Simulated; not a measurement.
# Mg2H: from a guess to a relaxed structure

The task: take a trial cell of Mg2H to zero force and stress.

Program: an electronic-structure code. Level of theory: DFT PBE, scalar-relativistic, plane waves, PAW. These are calculated values, not measurements.

### Step 1. The structure to begin with

Symmetry: Fm-3m, No. 225, cubic system. Conventional cell: a = 5.532 Å, b = 5.532 Å, c = 5.532 Å, α = 90.00°, β = 90.00°, γ = 90.00°. Mg (site symmetry -43m) has 4 H at 2.40 Å as nearest neighbours. H (site symmetry m-3m) has 8 Mg at 2.40 Å as nearest neighbours.

As a file:

```cif
data_structure
_symmetry_space_group_name_H-M 'P 1'
_symmetry_Int_Tables_number 1
_cell_length_a 3.9117
_cell_length_b 3.9117
_cell_length_c 3.9117
_cell_angle_alpha 60.000
_cell_angle_beta 60.000
_cell_angle_gamma 60.000
_cell_volume 42.32
loop_
_atom_site_label
_atom_site_type_symbol
_atom_site_fract_x
_atom_site_fract_y
_atom_site_fract_z
_atom_site_occupancy
Mg1 Mg 0.25000 0.25000 0.25000 1
Mg2 Mg 0.75000 0.75000 0.75000 1
H1 H 0.00000 0.00000 0.00000 1
```

Recipe of the guess: random cell by space group and Wyckoff sites (Fm-3m, No. 225). The dimensions are guesses.

### Step 2. A first look at the guess

input.yaml reads:

```yaml
crystal:
  lattice:
    - [0.0, 2.76598137, 2.76598137]
    - [2.76598137, 0.0, 2.76598137]
    - [2.76598137, 2.76598137, 0.0]
  atoms:
    - { symbol: Mg, position: [0.25, 0.25, 0.25] }
    - { symbol: Mg, position: [0.75, 0.75, 0.75] }
    - { symbol: H, position: [0.0, 0.0, 0.0] }
basis:
  ecutwfc: 420
kpoints:
  mp_grid: { grid: [6, 6, 6] }
hamiltonian:
  xc: pbe
scf:
  occupations: { method: gaussian, width: 0.1 }
  lower_state_search: "off"
output:
  forces: true
  stress: true
  eigenvalues: true
```

Command:

```bash
dft run input.yaml --threads 1 --pin off --max-ram 2048MiB --backend cpu --events-out ev --progress --plain --runs-dir out
```

The log of the run, cut to the lines that bear on the results:

```text
[...]
SCF converged after 7 iterations
Free energy (F): -3861.958279 eV
[...]
E sigma→0 (E₀):  -3861.954769 eV
Entropy (-TS):   -0.007021 eV (-2.340 meV/atom)
Fermi energy:    6.948933 eV
[...]
--- Forces (eV/Å), atoms counted from 1 ---
  atom   1  Mg     0.00000000     0.00000000     0.00000000
  atom   2  Mg     0.00000000    -0.00000000     0.00000000
  atom   3  H     -0.00000000     0.00000000     0.00000000
[...]
--- Stress (GPa, compression-positive) ---
        9.135850      -0.000000       0.000000
       -0.000000       9.135850       0.000000
        0.000000       0.000000       9.135850
  P = ⅓ Tr σ = 9.1359 GPa (91.359 kbar)
--- Band table (eV; the first three rows and the last of 16) ---
  k-point 0: bands = ["-69.3271", "-69.3062", "-36.1038", "-36.1038", "-36.1038", "-36.0427", "-36.0427", "-36.0427", "-2.0380", "8.6065", "12.1462", "12.1462", "12.1462", "12.2873", "12.2873"]
[...]
```

Wall time 0.55 s (1 thread of Intel Xeon 6975P-C (Granite Rapids), shared host); peak memory 0.33 GiB.

From the probe: pressure 9.1 GPa, largest force 0.00 eV/Å, gap on this mesh none (metal). A cheap, loose relaxation comes first.

### Step 3. Coarse relaxation

Changes to input.yaml since step 2:

```diff
@@ -22 +22,6 @@
   eigenvalues: true
+relax:
+  adjacent_minimum: "off"
+  f_tol: 0.04
+  max_steps: 70
+  cell: { stress_tol: 0.4 }
```

Command:

```bash
dft run input.yaml --threads 1 --pin off --max-ram 2048MiB --backend cpu --events-out ev --progress --plain --runs-dir out
```

The log of the run:

```text
Warning: RAYON_NUM_THREADS=1 ignored (pool sized by the plan → 1); use --threads N
Engine: dft, x86_64-unknown-linux-gnu
Pseudopotentials: kind: paw
Pseudopotential: Mg, paw, valence charge 10, recommended cutoff 420 eV (normal), Mg.paw
Pseudopotential: H, paw, valence charge 1, recommended cutoff 420 eV (normal), H.paw
Functional definition: PBE
  parameter kappa = 0.804
  parameter beta = 0.06672455060314922
  exchange = pbe_x(kappa = kappa, mu = beta*pi^2/3)
  correlation = pbe_c(beta = beta)
Crystal: 3 atoms, lattice volume = 42.323 Å³
Basis set: ecut = 420 eV, 869 PW (Γ), exchange–correlation on 54×54×54 points (8 copies of the dense FFT grid, shifted against one another)
Bands: 15, of which v1, the nominal top of the filled ones, is band 11 counted from 1 (10 counted from 0)
Symmetry: 48 space group operations
Space group: Fm-3m (ITA 225), of the structure as read, at distance tolerance 3.5e-5 Å
k-points: 16 of 216
Non-local potential: Mg, projectors of the file, l = 0: 3, l = 1: 2, l = 2: 1
Non-local potential: H, projectors of the file, l = 0: 2, l = 1: 1
PAW form: soft (Blöchl's): semilocal exchange-correlation on the pseudo side does not see the compensation charge
PAW one-centre angular grid: Mg, 110 points (default); XC on 64 Gauss nodes
PAW one-centre angular grid: H, 110 points (default); XC on 64 Gauss nodes
Initial density: superposition of atomic densities (neutral atoms: chi_scale 0, normalization atom), corrected by the library's trained network
Initial wavefunctions: pseudopotential atomic-orbital guess
Functional: x = pbe(κ = 0.804, μ = 0.2195149727645171), c = pbe(β = 0.06672455060314922)
SCF iter   1: F=—  HF=-3861.959778 eV  |F-HF|=—  |Δ(HF+E_count)|=         —  Δρ=2.50e-3  dr2=5.32e-3  ethr=1.77e-3  ⟨swp⟩=5.0  Hψ=1193  notcnv=0
preconditioner: auto → Kerker (q_TF=auto, 2.428 Å⁻¹)  [metal: Δε(μ)=0.014 eV  Ē_g=8.080 eV  σ=0.100 eV  W_gap=0.08  n_scr=14 (ndim 8)  ℏωp=12.8 eV  f_vac=0.000  D(μ)=1.42/eV (n_scr^D=14)]
SCF iter   2: F=—  HF=-3861.958940 eV  |F-HF|=—  |Δ(HF+E_count)|=   8.38e-4  Δρ=1.84e-3  dr2=2.78e-3  ethr=2.54e-5  ⟨swp⟩=2.1  Hψ=453  notcnv=0
SCF iter   3: F=—  HF=-3861.958415 eV  |F-HF|=—  |Δ(HF+E_count)|=   5.25e-4  Δρ=8.19e-4  dr2=2.86e-4  ethr=1.33e-5  ⟨swp⟩=2.1  Hψ=301  notcnv=0
SCF iter   4: F=—  HF=-3861.958300 eV  |F-HF|=—  |Δ(HF+E_count)|=   1.15e-4  Δρ=3.82e-4  dr2=3.52e-5  ethr=1.36e-6  ⟨swp⟩=2.1  Hψ=294  notcnv=0
SCF iter   5: F=—  HF=-3861.958287 eV  |F-HF|=—  |Δ(HF+E_count)|=   1.34e-5  Δρ=1.79e-4  dr2=4.15e-6  ethr=1.68e-7  ⟨swp⟩=2.0  Hψ=395  notcnv=0
SCF iter   6: F=—  HF=-3861.958280 eV  |F-HF|=—  |Δ(HF+E_count)|=   6.95e-6  Δρ=3.90e-5  dr2=2.48e-7  ethr=1.97e-8  ⟨swp⟩=2.0  Hψ=358  notcnv=0
SCF iter   7: F=-3861.958279 eV  HF=-3861.958279 eV  |F-HF|=1.23e-9  |Δ(HF+E_count)|=   2.55e-7  Δρ=3.00e-6  dr2=3.22e-9  ethr=4.76e-10  ⟨swp⟩=6.1  Hψ=1039  notcnv=0
SCF 1 converged in 7 iterations: F = -3861.958279 eV  dr2 = 3.22e-9
relax step   1: F+E_penalty+E_count = -3861.95827935 eV  Δ(F+E_penalty+E_count) = +0.000e0 eV  max|allowed force component| = 4.318e-17 eV/Å  Δτ_max = 0.0000 Å  P = +9.136 GPa  Ω = 42.323 Å³  (7 SCF iters, dr2 threshold 1.00e-7 eV, accepted)
Crystal: 3 atoms, lattice volume = 48.820 Å³
Basis set: ecut = 420 eV, 941 PW (Γ), exchange–correlation on 54×54×54 points (8 copies of the dense FFT grid, shifted against one another)
Initial density: handed on by an earlier stage of this run
Initial wavefunctions: those handed on with the density
iter 1 solved again at ethr=5.17e-5 eV; its pass at ethr=3.10e-3 eV (dr2=1.09e-2 eV) is discarded
SCF iter   1: F=—  HF=-3862.166165 eV  |F-HF|=—  |Δ(HF+E_count)|=         —  Δρ=4.34e-3  dr2=1.10e-2  ethr=5.17e-5  ⟨swp⟩=1.0  Hψ=1570  notcnv=0
preconditioner: auto → none  [insulator: Δε(μ)=0.162 eV  Ē_g=7.328 eV  σ=0.100 eV  W_gap=0.58  n_scr=14 (ndim 8)  ℏωp=11.9 eV  f_vac=0.000  D(μ)=1.38/eV (n_scr^D=14)  ε∞_Penn≈3.6]
SCF iter   2: F=—  HF=-3862.160989 eV  |F-HF|=—  |Δ(HF+E_count)|=   5.18e-3  Δρ=8.59e-4  dr2=5.19e-4  ethr=5.17e-5  ⟨swp⟩=1.8  Hψ=268  notcnv=0
SCF iter   3: F=—  HF=-3862.160382 eV  |F-HF|=—  |Δ(HF+E_count)|=   6.07e-4  Δρ=2.44e-4  dr2=4.21e-5  ethr=2.47e-6  ⟨swp⟩=1.4  Hψ=258  notcnv=0
SCF iter   4: F=—  HF=-3862.160316 eV  |F-HF|=—  |Δ(HF+E_count)|=   6.59e-5  Δρ=1.00e-5  dr2=2.86e-8  ethr=1.43e-9  ⟨swp⟩=4.5  Hψ=1289  notcnv=0
SCF iter   5: F=-3862.160316 eV  HF=-3862.160316 eV  |F-HF|=1.12e-9  |Δ(HF+E_count)|=   7.45e-9  Δρ=2.76e-6  dr2=1.81e-9  ethr=1.36e-10  ⟨swp⟩=1.9  Hψ=744  notcnv=0
SCF 2 converged in 5 iterations: F = -3862.160316 eV  dr2 = 1.81e-9
relax step   2: F+E_penalty+E_count = -3862.16031593 eV  Δ(F+E_penalty+E_count) = -2.020e-1 eV  max|allowed force component| = 1.542e-16 eV/Å  Δτ_max = 0.0000 Å  P = +1.667 GPa  Ω = 48.820 Å³  energy of the carried Pulay correction = -1.600e-3 eV  (5 SCF iters, dr2 threshold 3.00e-7 eV, accepted)
Crystal: 3 atoms, lattice volume = 50.548 Å³
Basis set: ecut = 420 eV, 965 PW (Γ), exchange–correlation on 54×54×54 points (8 copies of the dense FFT grid, shifted against one another)
iter 1 solved again at ethr=1.67e-6 eV; its pass at ethr=3.10e-3 eV (dr2=3.51e-4 eV) is discarded
SCF iter   1: F=—  HF=-3862.170773 eV  |F-HF|=—  |Δ(HF+E_count)|=         —  Δρ=7.78e-4  dr2=3.55e-4  ethr=1.67e-6  ⟨swp⟩=1.1  Hψ=1551  notcnv=0
preconditioner: auto → Kerker (q_TF=auto, 2.357 Å⁻¹)  [metal: Δε(μ)=0.117 eV  Ē_g=7.176 eV  σ=0.100 eV  W_gap=0.49  n_scr=14 (ndim 8)  ℏωp=11.7 eV  f_vac=0.000  D(μ)=1.67/eV (n_scr^D=14)]
SCF iter   2: F=—  HF=-3862.170633 eV  |F-HF|=—  |Δ(HF+E_count)|=   1.40e-4  Δρ=4.22e-4  dr2=1.28e-4  ethr=1.67e-6  ⟨swp⟩=1.0  Hψ=240  notcnv=0
SCF iter   3: F=—  HF=-3862.170573 eV  |F-HF|=—  |Δ(HF+E_count)|=   6.03e-5  Δρ=1.04e-4  dr2=7.69e-6  ethr=6.08e-7  ⟨swp⟩=1.9  Hψ=268  notcnv=0
SCF iter   4: F=-3862.170571 eV  HF=-3862.170571 eV  |F-HF|=1.03e-8  |Δ(HF+E_count)|=   1.93e-6  Δρ=1.63e-5  dr2=1.03e-7  ethr=1.43e-9  ⟨swp⟩=4.1  Hψ=971  notcnv=0
SCF 3 converged in 4 iterations: F = -3862.170571 eV  dr2 = 1.03e-7
relax step   3: F+E_penalty+E_count = -3862.17057103 eV  Δ(F+E_penalty+E_count) = -1.026e-2 eV  max|allowed force component| = 1.696e-16 eV/Å  Δτ_max = 0.0000 Å  P = +0.343 GPa  Ω = 50.548 Å³  energy of the carried Pulay correction = -1.988e-3 eV  (4 SCF iters, dr2 threshold 3.00e-7 eV, accepted)
Basis set: ecut = 420 eV, 965 PW (Γ), exchange–correlation on 60×60×60 points (8 copies of the dense FFT grid, shifted against one another)
Initial wavefunctions: pseudopotential atomic-orbital guess (no wavefunctions were taken with the density)
iter 1 solved again at ethr=5.24e-8 eV; its pass at ethr=3.10e-3 eV (dr2=1.10e-5 eV) is discarded
SCF iter   1: F=—  HF=-3862.173554 eV  |F-HF|=—  |Δ(HF+E_count)|=         —  Δρ=3.53e-4  dr2=5.90e-6  ethr=5.24e-8  ⟨swp⟩=3.1  Hψ=1817  notcnv=0
preconditioner: auto → Kerker (q_TF=auto, 2.357 Å⁻¹)  [metal: Δε(μ)=0.115 eV  Ē_g=7.179 eV  σ=0.100 eV  W_gap=0.48  n_scr=14 (ndim 8)  ℏωp=11.7 eV  f_vac=0.000  D(μ)=1.70/eV (n_scr^D=14)]
SCF iter   2: F=—  HF=-3862.173664 eV  |F-HF|=—  |Δ(HF+E_count)|=   1.09e-4  Δρ=1.84e-4  dr2=1.59e-6  ethr=2.81e-8  ⟨swp⟩=2.0  Hψ=265  notcnv=0
SCF iter   3: F=—  HF=-3862.173709 eV  |F-HF|=—  |Δ(HF+E_count)|=   4.51e-5  Δρ=6.95e-6  dr2=1.24e-8  ethr=7.56e-9  ⟨swp⟩=2.0  Hψ=278  notcnv=0
SCF iter   4: F=—  HF=-3862.173709 eV  |F-HF|=—  |Δ(HF+E_count)|=   2.50e-8  Δρ=2.17e-6  dr2=3.24e-9  ethr=9.14e-12  ⟨swp⟩=4.6  Hψ=692  notcnv=0
SCF iter   5: F=-3862.173709 eV  HF=-3862.173709 eV  |F-HF|=6.18e-11  |Δ(HF+E_count)|=  8.43e-10  Δρ=6.19e-7  dr2=2.35e-10  ethr=9.14e-12  ⟨swp⟩=3.8  Hψ=658  notcnv=0
SCF 4 converged in 5 iterations: F = -3862.173709 eV  dr2 = 2.35e-10
relax step   4: F+E_penalty+E_count = -3862.17370870 eV  Δ(F+E_penalty+E_count) = -3.138e-3 eV  max|allowed force component| = 2.282e-16 eV/Å  Δτ_max = 0.0000 Å  P = +0.401 GPa  Ω = 50.548 Å³  stress off target by 4.01e-1 GPa  SCF on the basis re-selected at this cell (its energy is not comparable with the rows above)  (5 SCF iters)
basis re-selected at this cell: Δ(F+E_penalty+E_count) = -3.138e-3 eV, ΔP = +0.058 GPa vs the last step (what re-selecting the basis moved, of the pressure what is left beyond the Pulay correction that the steps carried, after the strain that the cell walked since its last selection, with what the two solves' SCF thresholds leave and, on support functions, any second-order correction that the steps lacked; it is no measure of the basis error at this ecutwfc). The dense FFT grid was sized anew with the basis: this SCF ran on 30×30×30 points, the steps before it on 27×27×27, so part of this shift can come from that change (see relax.cell in the input reference). This SCF's stress stands 4.01e-1 GPa from its target on what of the cell is left free (relax.cell.stress_tol is 4.00e-1 GPa) and its largest allowed force component is 2.28e-16 eV/Å (relax.f_tol is 4.00e-2 eV/Å): not within both, so this SCF does not close the relaxation
Crystal: 3 atoms, lattice volume = 51.097 Å³
iter 1 solved again at ethr=1.33e-7 eV; its pass at ethr=3.10e-3 eV (dr2=2.79e-5 eV) is discarded
SCF iter   1: F=—  HF=-3862.174350 eV  |F-HF|=—  |Δ(HF+E_count)|=         —  Δρ=2.23e-4  dr2=2.93e-5  ethr=1.33e-7  ⟨swp⟩=2.0  Hψ=1523  notcnv=0
preconditioner: auto → Kerker (q_TF=auto, 2.352 Å⁻¹)  [metal: Δε(μ)=0.105 eV  Ē_g=7.126 eV  σ=0.100 eV  W_gap=0.46  n_scr=14 (ndim 8)  ℏωp=11.6 eV  f_vac=0.000  D(μ)=1.76/eV (n_scr^D=14)]
SCF iter   2: F=—  HF=-3862.174329 eV  |F-HF|=—  |Δ(HF+E_count)|=   2.07e-5  Δρ=1.21e-4  dr2=1.06e-5  ethr=1.33e-7  ⟨swp⟩=1.0  Hψ=240  notcnv=0
SCF iter   3: F=—  HF=-3862.174323 eV  |F-HF|=—  |Δ(HF+E_count)|=   5.90e-6  Δρ=3.01e-5  dr2=7.44e-7  ethr=5.07e-8  ⟨swp⟩=1.8  Hψ=261  notcnv=0
SCF iter   4: F=-3862.174323 eV  HF=-3862.174323 eV  |F-HF|=3.89e-9  |Δ(HF+E_count)|=   2.13e-7  Δρ=4.59e-6  dr2=1.36e-8  ethr=1.43e-9  ⟨swp⟩=5.0  Hψ=1041  notcnv=0
SCF 5 converged in 4 iterations: F = -3862.174323 eV  dr2 = 1.36e-8
relax step   5: F+E_penalty+E_count = -3862.17432300 eV  Δ(F+E_penalty+E_count) = -6.143e-4 eV  max|allowed force component| = 1.049e-16 eV/Å  Δτ_max = 0.0000 Å  P = +0.033 GPa  Ω = 51.097 Å³  energy of the carried Pulay correction = -1.227e-4 eV  (4 SCF iters, dr2 threshold 3.00e-7 eV, accepted)
iter 1 solved again at ethr=2.14e-8 eV; its pass at ethr=3.10e-3 eV (dr2=4.50e-6 eV) is discarded
SCF iter   1: F=—  HF=-3862.174460 eV  |F-HF|=—  |Δ(HF+E_count)|=         —  Δρ=5.17e-5  dr2=6.23e-8  ethr=2.14e-8  ⟨swp⟩=3.6  Hψ=1909  notcnv=0
preconditioner: auto → Kerker (q_TF=auto, 2.352 Å⁻¹)  [metal: Δε(μ)=0.105 eV  Ē_g=7.127 eV  σ=0.100 eV  W_gap=0.45  n_scr=14 (ndim 8)  ℏωp=11.6 eV  f_vac=0.000  D(μ)=1.77/eV (n_scr^D=14)]
SCF iter   2: F=—  HF=-3862.174455 eV  |F-HF|=—  |Δ(HF+E_count)|=   5.15e-6  Δρ=2.62e-5  dr2=1.86e-8  ethr=2.97e-10  ⟨swp⟩=2.1  Hψ=331  notcnv=0
SCF iter   3: F=-3862.174456 eV  HF=-3862.174456 eV  |F-HF|=1.51e-10  |Δ(HF+E_count)|=   1.61e-6  Δρ=1.06e-6  dr2=9.56e-10  ethr=9.14e-12  ⟨swp⟩=2.9  Hψ=814  notcnv=0
SCF 6 converged in 3 iterations: F = -3862.174456 eV  dr2 = 9.56e-10
relax step   6: F+E_penalty+E_count = -3862.17445619 eV  Δ(F+E_penalty+E_count) = -1.332e-4 eV  max|allowed force component| = 8.789e-17 eV/Å  Δτ_max = 0.0000 Å  P = +0.033 GPa  Ω = 51.097 Å³  stress off target by 3.28e-2 GPa  SCF on the basis re-selected at this cell (its energy is not comparable with the rows above)  (3 SCF iters)
basis re-selected at this cell: Δ(F+E_penalty+E_count) = -1.332e-4 eV, ΔP = -0.000 GPa vs the last step (what re-selecting the basis moved, of the pressure what is left beyond the Pulay correction that the steps carried, after the strain that the cell walked since its last selection, with what the two solves' SCF thresholds leave and, on support functions, any second-order correction that the steps lacked; it is no measure of the basis error at this ecutwfc). This SCF's stress stands 3.28e-2 GPa from its target on what of the cell is left free (relax.cell.stress_tol is 4.00e-1 GPa) and its largest allowed force component is 8.79e-17 eV/Å (relax.f_tol is 4.00e-2 eV/Å): within both
SCF converged after 3 iterations
Free energy (F): -3862.174456 eV
Harris-Foulkes:  -3862.174456 eV  (|F-HF|=1.51e-10)
Internal energy: -3862.165598 eV  (E = F + TS)
E sigma→0 (E₀):  -3862.170027 eV
Entropy (-TS):   -0.008858 eV (-2.953 meV/atom)
Fermi energy:    5.307341 eV
--- Per-component energies (eV) ---
  E_band       = -729.538273
  E_kinetic    = 161.537473
  E_local      = -3325.757894  (includes V_loc(G=0)·N_el)
  E_nonlocal   = 193.394640
  E_hartree    = 1191.718114
  E_xc         = -65.097310
  E_vxc        = -84.038546  (∫ρ·V_xc dr)
  E_paw        = -585.957026  (= ΣΔE_a)
  E_vpaw       = -58.108936  (= ΣTr[D̂ρ^β])
  E_aug_tail   = -0.000997  (compensation charges beyond the density's cutoff)
  E_ewald      = -1432.002597
  E_smearing   = -0.008858  (= −TS)
  E_closure    = -0.000000  (closes the sum)
  Σ components = -3862.174456   (vs F -3862.174456, Δ=0.00e0)
--- Forces (eV/Å), atoms counted from 1 ---
  atom   1  Mg    -0.00000000     0.00000000     0.00000000
  atom   2  Mg     0.00000000    -0.00000000    -0.00000000
  atom   3  H     -0.00000000     0.00000000     0.00000000
  max |Σ_I F_I| component: 7.40e-17 eV/Å
--- Stress (GPa, compression-positive) ---
        0.032791       0.000000       0.000000
        0.000000       0.032791       0.000000
       -0.000000       0.000000       0.032791
  P = ⅓ Tr σ = 0.0328 GPa (0.328 kbar)
--- Band table (eV; the first three rows and the last of 16) ---
  k-point 0: bands = ["-71.1209", "-71.1120", "-37.8887", "-37.8887", "-37.8887", "-37.8569", "-37.8569", "-37.8569", "-2.6523", "6.5803", "9.8181", "9.8181", "9.8181", "10.3324", "10.3324"]
  k-point 1: bands = ["-71.1203", "-71.1126", "-37.8869", "-37.8866", "-37.8866", "-37.8593", "-37.8591", "-37.8591", "-2.3223", "5.4584", "8.0476", "9.0603", "9.0603", "11.4649", "11.4649"]
  k-point 2: bands = ["-71.1186", "-71.1142", "-37.8816", "-37.8809", "-37.8809", "-37.8657", "-37.8650", "-37.8650", "-1.3902", "3.1143", "7.4106", "8.7186", "8.7186", "10.0538", "10.0538"]
  k-point 15: bands = ["-71.1171", "-71.1156", "-37.8962", "-37.8940", "-37.8831", "-37.8635", "-37.8528", "-37.8512", "0.3863", "2.9835", "4.1189", "4.3834", "8.5860", "9.8804", "12.8052"]
--- Relaxed structure (4 steps of the walk, 4 accepted, 2 SCFs on fresh bases) ---
  F+E_penalty+E_count = -3862.17445619 eV   max|allowed force component| = 8.789e-17 eV/Å   (the final SCF, on the basis selected at the relaxed cell)
  cell:  # Å, volume = 51.0965 Å³
    - [1.6559959106910668e-34, 2.9452382442392615, 2.9452382442392615]
    - [2.9452382442392615, -1.3757504488818093e-33, 2.9452382442392615]
    - [2.9452382442392615, 2.9452382442392615, -2.534947586365556e-33]
  atoms:
    - { symbol: Mg, position: [0.25, 0.25, 0.25] }
    - { symbol: Mg, position: [0.75, 0.75, 0.75] }
    - { symbol: H, position: [-1.9728265592393233e-34, 2.0888751803710485e-34, 2.5143867911873725e-34] }
```

It took 3.3 s on 1 thread of Intel Xeon 6975P-C (Granite Rapids), shared host; peak memory 0.34 GiB.

Relaxation path:

```
step  energy from step 1 (eV/cell)  largest force component (eV/Å)  pressure (GPa)  volume (Å³)
   1                        0.0000                          0.0000            9.14        42.32
   2                       -0.2020                          0.0000            1.67        48.82
   3                       -0.2123                          0.0000            0.34        50.55
   4                       -0.2154                          0.0000            0.40        50.55
   5                       -0.2160                          0.0000            0.03        51.10
   6                       -0.2162                          0.0000            0.03        51.10
```

Step 1 is the start. Steps 4, 6 each repeat the geometry before them on a plane-wave basis chosen anew, so the energy can jump there without any move.

Lengths and angles in the start's conventional setting:

|  | before | after | change |
| --- | --- | --- | --- |
| a (Å) | 5.532 | 5.890 | +6.5 % |
| b (Å) | 5.532 | 5.890 | +6.5 % |
| c (Å) | 5.532 | 5.890 | +6.5 % |
| volume (Å³/atom) | 14.11 | 17.03 | +20.7 % |
| shortest distance (Å) | 2.395 | 2.551 | +6.5 % |
| space group (0.01 Å) | Fm-3m | Fm-3m | same |

Forces and stress were held to the start's 48 operations: a distortion of lower symmetry was not tested.

[end of part 1 of 2]
